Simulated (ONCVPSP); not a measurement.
# Pseudopotential generation for Sb: ONCV, LDA (Perdew-Wang 92)

Do these settings give a usable potential? It is generated, then checked for transferability, scattering, ghosts and hardness.

The numbers are computed with ONCVPSP 4.0.1.1 (patched build) (LDA (Perdew-Wang 92), scalar-relativistic, spin-unpolarised reference atom).

**1. The design**

The settings as typed:

* element: antimony (Sb, Z = 51)
* type: optimised norm-conserving Vanderbilt (ONCV)
* frozen core: [Kr]
* valence charge: 15
* reference configuration: 4d10 5s2 5p3
* partial waves: 5s: rc 2.00 bohr, ncon 4, nbas 9, qcut 2.5 1/bohr, 2 projectors, debl 1.6 Ha; 5p: rc 2.00 bohr, ncon 4, nbas 8, qcut 3.8 1/bohr, 2 projectors, debl 2.7 Ha; 4d: rc 1.05 bohr, ncon 3, nbas 7, qcut 9.5 1/bohr, 2 projectors, debl 0.4 Ha
* local potential: polynomial inside 0.85 bohr (lpopt 5, dvloc0 2 Ha)
* core correction: Teter function fitted to the true core (icmod 2), fcfact 0.75

The nodes and maxima of the atom's own shells, from an earlier all-electron run, set the scale for the radii.

All-electron outer shells of the reference configuration (LDA (PZ), scalar-relativistic, ld1.x):

```json
{"shell": "4s", "level (eV)": "-148.49", "outermost node (bohr)": "0.39", "outermost maximum (bohr)": "0.73"}
{"shell": "4p", "level (eV)": "-101.60", "outermost node (bohr)": "0.39", "outermost maximum (bohr)": "0.76"}
{"shell": "4d", "level (eV)": "-33.55", "outermost node (bohr)": "0.38", "outermost maximum (bohr)": "0.84"}
{"shell": "5s", "level (eV)": "-13.09", "outermost node (bohr)": "0.95", "outermost maximum (bohr)": "1.88"}
{"shell": "5p", "level (eV)": "-5.00", "outermost node (bohr)": "1.04", "outermost maximum (bohr)": "2.32"}
```

**2. Generation**

Sb.dat

```
# ATOM AND REFERENCE CONFIGURATION
# atsym  z   nc   nv     iexc    psfile
  Sb 51.00    8    3  -001012      upf
#
#   n    l    f
    1    0    2.00
    2    0    2.00
    2    1    6.00
    3    0    2.00
    3    1    6.00
    3    2   10.00
    4    0    2.00
    4    1    6.00
    4    2   10.00
    5    0    2.00
    5    1    3.00
#
# PSEUDOPOTENTIAL AND OPTIMIZATION
# lmax
    2
#
#   l,   rc,      ep,       ncon, nbas, qcut
    0    2.00    0.00    4    9    2.50
    1    2.00    0.00    4    8    3.80
    2    1.05    0.00    3    7    9.50
#
# LOCAL POTENTIAL
# lloc, lpopt,  rc(5),   dvloc0
    4    5    0.85    2.00
#
# VANDERBILT-KLEINMAN-BYLANDER PROJECTORs
# l, nproj, debl
    0    2    1.60
    1    2    2.70
    2    2    0.40
#
# MODEL CORE CHARGE
# icmod, fcfact, rcfact
    2    0.75    1.05
#
# LOG DERIVATIVE ANALYSIS
# epsh1, epsh2, depsh
   -3.00    5.00    0.02
#
# OUTPUT GRID
# rlmax, drl
    6.00    0.01
#
# TEST CONFIGURATIONS
# ncnf
    4
# nvcnf
#   n    l    f
    3
    4    2   10.00
    5    0    2.00
    5    1    2.00
#
    3
    4    2   10.00
    5    0    2.00
    5    1    1.00
#
    3
    4    2   10.00
    5    0    2.00
    5    1    0.00
#
    3
    4    2   10.00
    5    0    0.00
    5    1    5.00
#
```

The run is started by

```
$ oncvpsp.x < Sb.dat > Sb.out
```

What the program wrote to Sb.out (without the consistency checks and plot data):

```text
ONCVPSP  (Optimized Norm-Conservinng Vanderbilt PSeudopotential)
scalar-relativistic version 4.0.1.1, modified

#   n    l    f        energy (Ha)
    1    0    2.00    -1.1124318E+03
    2    0    2.00    -1.6931371E+02
    2    1    6.00    -1.5209100E+02
    3    0    2.00    -3.3174951E+01
    3    1    6.00    -2.7560328E+01
    3    2   10.00    -1.8966996E+01
    4    0    2.00    -5.4571086E+00
    4    1    6.00    -3.7339552E+00
    4    2   10.00    -1.2332450E+00
    5    0    2.00    -4.8087633E-01
    5    1    3.00    -1.8347678E-01

Reference configufation results
  iterations    25
  all-electron total energy (Ha)   -6.47596762D+03

Begin loop to  construct optimized pseudo wave functions
and semi-local pseudopoentials for all angular momenta

   Wellstate for l =  0  n =  6
     eigenvalue =   1.1191
     asymptotic potential =   1.6191
     half-point radius =  3.1200

Calculating optimized projector #   1

 for l=   0

    Fraction of norm inside rc  0.434768
    Optimizing pswf for qcut=   2.51 a_B^-1,  ecut=   3.15 Ha
    Residual kinetic energy error=  2.46D-02 Ha

    Energy error per electron        Cutoff
         Ha          eV             Ha
         0.01000     0.27211        5.66
         0.00100     0.02721       48.79
         0.00010     0.00272       60.12
         0.00001     0.00027       78.37

Calculating optimized projector #   2

 for l=   0

    Fraction of norm inside rc  0.218322
    Optimizing pswf for qcut=   2.51 a_B^-1,  ecut=   3.15 Ha
    Residual kinetic energy error=  1.33D-01 Ha

    Energy error per electron        Cutoff
         Ha          eV             Ha
         0.01000     0.27211        9.38
         0.00100     0.02721       27.49
         0.00010     0.00272       59.17
         0.00001     0.00027       82.78

   Wellstate for l =  1  n =  7
     eigenvalue =   2.5165
     asymptotic potential =   3.0165
     half-point radius =  3.8619

Calculating optimized projector #   1

 for l=   1

    Fraction of norm inside rc  0.210000
    Optimizing pswf for qcut=   3.81 a_B^-1,  ecut=   7.24 Ha
    Residual kinetic energy error=  3.36D-04 Ha

    Energy error per electron        Cutoff
         Ha          eV             Ha
         0.01000     0.27211        1.91
         0.00100     0.02721        6.21
         0.00010     0.00272       11.20
         0.00001     0.00027       26.41

Calculating optimized projector #   2

 for l=   1

    Fraction of norm inside rc  0.124798
    Optimizing pswf for qcut=   3.81 a_B^-1,  ecut=   7.24 Ha
    Residual kinetic energy error=  1.27D-02 Ha

    Energy error per electron        Cutoff
         Ha          eV             Ha
         0.01000     0.27211        7.58
         0.00100     0.02721       44.22
         0.00010     0.00272       67.87
         0.00001     0.00027       87.46

WARNING wellstate: negative energy specified for n= 5 l=  2
WARNING scattering state with energy  0.25000000
WARNING will be used for the first projector

   Wellstate for l =  2  n =  5
     eigenvalue =   0.2500
     asymptotic potential =   0.7500
     half-point radius =  5.7435

Calculating optimized projector #   1

 for l=   2

    Fraction of norm inside rc  0.584135
    Optimizing pswf for qcut=   9.52 a_B^-1,  ecut=  45.31 Ha
    Residual kinetic energy error=  7.42D-04 Ha

    Energy error per electron        Cutoff
         Ha          eV             Ha
         0.01000     0.27211       35.92
         0.00100     0.02721       44.24
         0.00010     0.00272      137.18
         0.00001     0.00027      230.93

Calculating optimized projector #   2

 for l=   2

    Fraction of norm inside rc  0.030393
    Optimizing pswf for qcut=   9.52 a_B^-1,  ecut=  45.31 Ha
    Residual kinetic energy error=  7.85D-05 Ha

    Energy error per electron        Cutoff
         Ha          eV             Ha
         0.01000     0.27211       25.88
         0.00100     0.02721       36.34
         0.00010     0.00272       44.49
         0.00001     0.00027       70.96

Construct Vanderbilt / Kleinmman-Bylander projectors

B matrix Hermiticity error, ll=   0
   1   2    1.5220E-04

  Orthonormal projector coefficients  1.5036E+01  2.2809E+00

B matrix Hermiticity error, ll=   1
   1   2   -1.5700E-04

  Orthonormal projector coefficients  9.7648E+00  1.0571E+00

B matrix Hermiticity error, ll=   2
   1   2    1.5372E-04

  Orthonormal projector coefficients  7.1433E+00  2.4030E+00

Model core correction analysis
  based on d2Exc/dn_idn_j

d2excae - all-electron derivatives

   -2.270314D-02   -6.770483D-03   -3.407791D-03
   -6.770218D-03   -2.240231D-02   -1.840930D-02
   -3.407704D-03   -1.840899D-02   -2.009312D-02

d2excps - pseudofunction derivatives with no core correction

   -3.781498D-02   -8.959598D-03   -4.013585D-03
   -8.959440D-03   -2.283194D-02   -1.888327D-02
   -4.013538D-03   -1.888301D-02   -2.043465D-02

rms 2nd derivative error    5.157921E-03

amplitude prefactor, scale prefactor
    5.0430    1.4261

d2excps - pseudofunction derivatives with core correction

   -2.424293D-02   -7.528798D-03   -3.614724D-03
   -7.528528D-03   -2.248630D-02   -1.874751D-02
   -3.614642D-03   -1.874724D-02   -2.037526D-02

rms 2nd derivative error    6.601460E-04

Pseudoatom total energy  -81.684749

Diagnostic tests using Vanderbilt-Kleinman-Bylander pseudopotentials
  1 or more projectors used as specified by nproj input data

   l    rcore       rmatch      e in        delta e   norm test  slope test

   0   2.0029607   2.0637749  -0.4808763  -0.0000025   1.0000432   1.0000612
   0   2.0029607   2.0637749   1.1191237  -0.0000003   1.0002458   1.0002458

   1   2.0029607   2.0637749  -0.1834768   0.0000010   1.0000317   1.0000207
   1   2.0029607   2.0637749   2.5165232   0.0000014   1.0002732   1.0002732

   2   1.0560597   1.0881240  -1.2332450  -0.0000815   1.0001908   1.0001500
   2   1.0560597   1.0881240   0.2500000  -0.0000452   1.0004017   1.0004017

 Testing for bound ghosts
   n   l    E NL Schr. Eq   E Basis Diag.   E Cutoff

       0                      -10.058335     86.58  WARNING - GHOST(-)
   1   0       -0.480879       -0.479430     86.58

       1                       -2.916691     74.85  WARNING - GHOST(-)
   2   1       -0.183476       -0.171061     74.85

   3   2       -1.233327       -1.229014    231.20

 Testing for highly-localized positive-energy ghosts
       l    <radius>/rc     E Basis Diag.   E Cutoff

       0        0.946244        3.599835     86.58  WARNING - GHOST(+)

Test configuration 0

   n   l     f        eae           eps        diff
   1   0  2.0000-1112.43179890
   2   0  2.0000 -169.31370645
   2   1  6.0000 -152.09100137
   3   0  2.0000  -33.17495119
   3   1  6.0000  -27.56032824
   3   2 10.0000  -18.96699558
   4   0  2.0000   -5.45710855
   4   1  6.0000   -3.73395521
   4   2 10.0000   -1.23324501   -1.23332653   -8.15D-05
   5   0  2.0000   -0.48087633   -0.48087882   -2.48D-06
   5   1  3.0000   -0.18347678   -0.18347579    9.86D-07

    Total energies and differences
      AE_ref= -6.47596762D+03  AE_tst= -6.47596762D+03  dif=  0.00D+00
      PS_ref= -8.16847494D+01  PS_tst= -8.16847494D+01  dif= -1.56D-13
      PSP excitation error=  1.56D-13

Test configuration 1

   n   l     f        eae           eps        diff
   1   0  2.0000-1112.75006273
   2   0  2.0000 -169.63032080
   2   1  6.0000 -152.40782430
   3   0  2.0000  -33.49107199
   3   1  6.0000  -27.87646736
   3   2 10.0000  -19.28309471
   4   0  2.0000   -5.77227502
   4   1  6.0000   -4.04897430
   4   2 10.0000   -1.54711822   -1.54512938    1.99D-03
   5   0  2.0000   -0.77002184   -0.76988807    1.34D-04
   5   1  2.0000   -0.44936726   -0.44934489    2.24D-05

    Total energies and differences
      AE_ref= -6.47596762D+03  AE_tst= -6.47565470D+03  dif=  3.13D-01
      PS_ref= -8.16847494D+01  PS_tst= -8.13717679D+01  dif=  3.13D-01
      PSP excitation error= -7.09D-05

Test configuration 2

   n   l     f        eae           eps        diff
   1   0  2.0000-1113.12290491
   2   0  2.0000 -169.99993192
   2   1  6.0000 -152.77782664
   3   0  2.0000  -33.85961263
   3   1  6.0000  -28.24504062
   3   2 10.0000  -19.65160944
   4   0  2.0000   -6.13853190
   4   1  6.0000   -4.41485119
   4   2 10.0000   -1.91065275   -1.90525672    5.40D-03
   5   0  2.0000   -1.09574510   -1.09534849    3.97D-04
   5   1  1.0000   -0.74994719   -0.74980928    1.38D-04

    Total energies and differences
      AE_ref= -6.47596762D+03  AE_tst= -6.47505763D+03  dif=  9.10D-01
      PS_ref= -8.16847494D+01  PS_tst= -8.07746063D+01  dif=  9.10D-01
      PSP excitation error= -1.54D-04

Test configuration 3

   n   l     f        eae           eps        diff
   1   0  2.0000-1113.54072739
   2   0  2.0000 -170.41273884
   2   1  6.0000 -153.19123021
   3   0  2.0000  -34.27065028
   3   1  6.0000  -28.65612703
   3   2 10.0000  -20.06262351
   4   0  2.0000   -6.54566880
   4   1  6.0000   -4.82131458
   4   2 10.0000   -2.31340346   -2.30314938    1.03D-02
   5   0  2.0000   -1.44775039   -1.44686801    8.82D-04

    Total energies and differences
      AE_ref= -6.47596762D+03  AE_tst= -6.47414698D+03  dif=  1.82D+00
      PS_ref= -8.16847494D+01  PS_tst= -7.98640056D+01  dif=  1.82D+00
      PSP excitation error= -1.12D-04

Test configuration 4

   n   l     f        eae           eps        diff
   1   0  2.0000-1112.53679581
   2   0  2.0000 -169.41716664
   2   1  6.0000 -152.19408680
   3   0  2.0000  -33.27990385
   3   1  6.0000  -27.66518611
   3   2 10.0000  -19.07168949
   4   0  2.0000   -5.56099436
   4   1  6.0000   -3.83714749
   4   2 10.0000   -1.33229596   -1.34055130   -8.26D-03
   5   1  5.0000   -0.22369825   -0.22360447    9.38D-05

    Total energies and differences
      AE_ref= -6.47596762D+03  AE_tst= -6.47535569D+03  dif=  6.12D-01
      PS_ref= -8.16847494D+01  PS_tst= -8.10717557D+01  dif=  6.13D-01
      PSP excitation error= -1.07D-03
```

It took 5.3 s on 1 thread of Neoverse-N1, shared host.

The projector energies used in the d channel were -1.233, 0.250 Ha; the program set a typed value aside.

All-electron and pseudo partial waves u(r) = r·R(r), from the program's wave files:

| r (bohr) | 5p AE | 5p PS |
| --- | --- | --- |
| 0.100 | -0.0682 | 0.0016 |
| 0.200 | 0.1620 | 0.0066 |
| 0.300 | 0.1390 | 0.0150 |
| 0.400 | -0.0312 | 0.0272 |
| 0.500 | -0.1908 | 0.0437 |
| 0.600 | -0.2763 | 0.0649 |
| 0.700 | -0.2839 | 0.0913 |
| 0.800 | -0.2335 | 0.1228 |
| 0.900 | -0.1475 | 0.1593 |
| 1.000 | -0.0444 | 0.2001 |
| 1.100 | 0.0628 | 0.2446 |
| 1.200 | 0.1662 | 0.2919 |
| 1.300 | 0.2609 | 0.3411 |
| 1.400 | 0.3448 | 0.3912 |
| 1.500 | 0.4169 | 0.4406 |
| 1.600 | 0.4774 | 0.4875 |
| 1.700 | 0.5268 | 0.5301 |
| 1.800 | 0.5661 | 0.5667 |
| 1.900 | 0.5962 | 0.5962 |
| 2.000 | 0.6182 | 0.6181 |
| 2.100 | 0.6331 | 0.6331 |
| 2.200 | 0.6418 | 0.6418 |
| 2.300 | 0.6453 | 0.6453 |
| 2.400 | 0.6443 | 0.6443 |
| 2.500 | 0.6395 | 0.6395 |
| 2.600 | 0.6316 | 0.6315 |

Densities times 4π (e/bohr³); a dash where the program caps the true core:

| r (bohr) | pseudo valence | true core | model core |
| --- | --- | --- | --- |
| 0.100 | 0.2175 | – | 81.8 |
| 0.300 | 5.121 | – | 68.83 |
| 0.500 | 17.42 | 79.93 | 48.45 |
| 0.700 | 21.29 | 29.38 | 28.16 |
| 0.900 | 14.52 | 13.37 | 13.2 |
| 1.100 | 7.83 | 4.867 | 4.785 |
| 1.300 | 4.064 | 1.573 | 1.241 |
| 1.500 | 2.25 | 0.4809 | 0.1916 |
| 1.700 | 1.413 | 0.1434 | 0.008696 |
| 1.900 | 0.9619 | 0.04242 | 0.0008334 |
| 2.100 | 0.6816 | 0.01253 | 0.001461 |
| 2.300 | 0.4941 | 0.003709 | 0.0001887 |
| 2.500 | 0.3618 | 0.001102 | 2.445e-05 |

**3. The configuration tests of the same run**

The tests as a table, with energies relative to 4d10 5s2 5p3.

| valence configuration | charge | ΔE all-electron (eV) | error AE − PS (meV) |
| --- | --- | --- | --- |
| 4d10 5s2 5p2 | +1 | 8.515 | -1.9 |
| 4d10 5s2 5p1 | +2 | 24.762 | -4.2 |
| 4d10 5s2 5p0 | +3 | 49.542 | -3.0 |
| 4d10 5s0 5p5 | 0 | 16.651 | -29 |

**4. Scattering by logarithmic derivatives**

Taken from the files of the generation run. The phase is arctan(r·R′/R) of the radial function R, unwrapped, with energies in Ha. A pole is an energy at which the radial function vanishes at the test radius. The pseudo phase is shifted by a multiple of π to meet the all-electron one at the reference energy. Levels narrower than the energy grid can be missing from the poles. The last column is the largest difference on the grid between −0.5 and +0.5 Ha.

```tsv
channel	radius (bohr)	reference (Ha)	poles AE	poles PS	window around the reference with phases within 0.05 rad (Ha)	largest difference near zero (rad)
s	2.03	-0.48	1.39	1.39, 3.91	below 3.1	0.000
p	2.03	-0.18	2.33	-2.91, 2.33	-2.8 to 4.3	0.001
d	1.07	-1.23	2.66	2.66	the whole range	0.000
```

Phases (rad) along the scan:

| E (Ha) | p AE | p PS | d AE | d PS |
| --- | --- | --- | --- | --- |
| -2.98 | 1.308 | 4.333 | -0.074 | -0.075 |
| -2.54 | 1.261 | 1.259 | -0.406 | -0.406 |
| -2.10 | 1.202 | 1.197 | -0.695 | -0.695 |
| -1.66 | 1.114 | 1.109 | -0.915 | -0.915 |
| -1.22 | 0.957 | 0.953 | -1.075 | -1.075 |
| -0.78 | 0.621 | 0.618 | -1.192 | -1.192 |
| -0.34 | -0.122 | -0.122 | -1.280 | -1.280 |
| 0.10 | -0.865 | -0.866 | -1.348 | -1.348 |
| 0.54 | -1.203 | -1.204 | -1.403 | -1.403 |
| 0.98 | -1.362 | -1.363 | -1.448 | -1.448 |
| 1.42 | -1.455 | -1.456 | -1.486 | -1.486 |
| 1.86 | -1.519 | -1.519 | -1.519 | -1.519 |
| 2.30 | -1.568 | -1.568 | -1.549 | -1.549 |
| 2.74 | -1.612 | -1.612 | -1.575 | -1.576 |
| 3.18 | -1.656 | -1.657 | -1.601 | -1.601 |
| 3.62 | -1.706 | -1.711 | -1.625 | -1.625 |
| 4.06 | -1.772 | -1.793 | -1.648 | -1.648 |
| 4.50 | -1.879 | -1.967 | -1.671 | -1.672 |
| 4.94 | -2.099 | -2.693 | -1.695 | -1.696 |

**5. Plane-wave cutoff and ghosts**

From the same output: the cutoffs (Ha) at which the residual kinetic energy of the hardest occupied pseudo-wave falls to 1 and 0.1 mHa per electron are 49 Ha and 137 Ha.

The program's own ghost test: GHOST(-) flagged for s at -273.7 eV, p at -79.4 eV; GHOST(+) flagged for s at 98.0 eV.

Cutoff (Ha) at which the first wave of each channel reaches a given error (Ha per electron):

| error | s | p | d |
| --- | --- | --- | --- |
| 1.0e-02 | 5.7 | 1.9 | 35.9 |
| 3.2e-03 | 19.7 | 4.8 | 40.1 |
| 1.0e-03 | 48.8 | 6.2 | 44.2 |
| 3.2e-04 | 55.9 | 7.4 | 62.1 |
| 1.0e-04 | 60.1 | 11.2 | 137.2 |
| 3.2e-05 | 64.6 | 18.6 | 170.1 |
| 1.0e-05 | 78.4 | 26.4 | 230.9 |

**6. Results**

| quantity | value |
| --- | --- |
| cutoffs for 1 and 0.1 mHa per electron, occupied waves | 49 Ha and 137 Ha |
| bound ghosts | s at -273.70 eV, p at -79.37 eV |
| GHOST(+) flags | s at 98 eV |
| largest test error (AE − PS) | -29 meV, for 4d10 5s0 5p5 |
| largest phase difference near zero energy, channels read | 0.001 rad |
| rms error of d²Exc/dn², without and with the model core | 5.16 and 0.66 mHa |
| projector energies reset by the program | d: -1.233, 0.250 Ha |

A bound ghost (s, p) makes it unfit for use: electrons can fall into a state that the atom doesn't have. The worst unpolarised test, 4d10 5s0 5p5, is off by 29 meV on 16.7 eV; by total energies transferability rates as fair. By its cutoff, 49 Ha for the looser tolerance, it is hard. The tighter tolerance needs 137 Ha, and converged work needs a cutoff nearer that. Near zero energy the phases of the channels with partial waves agree within 0.001 rad. The pseudo curves have a pole with no partner nearby in the atom's: p at -2.91 Ha. The program also flags highly localised states, GHOST(+) (s). These are tests on the free atom; a crystal test is still owed.
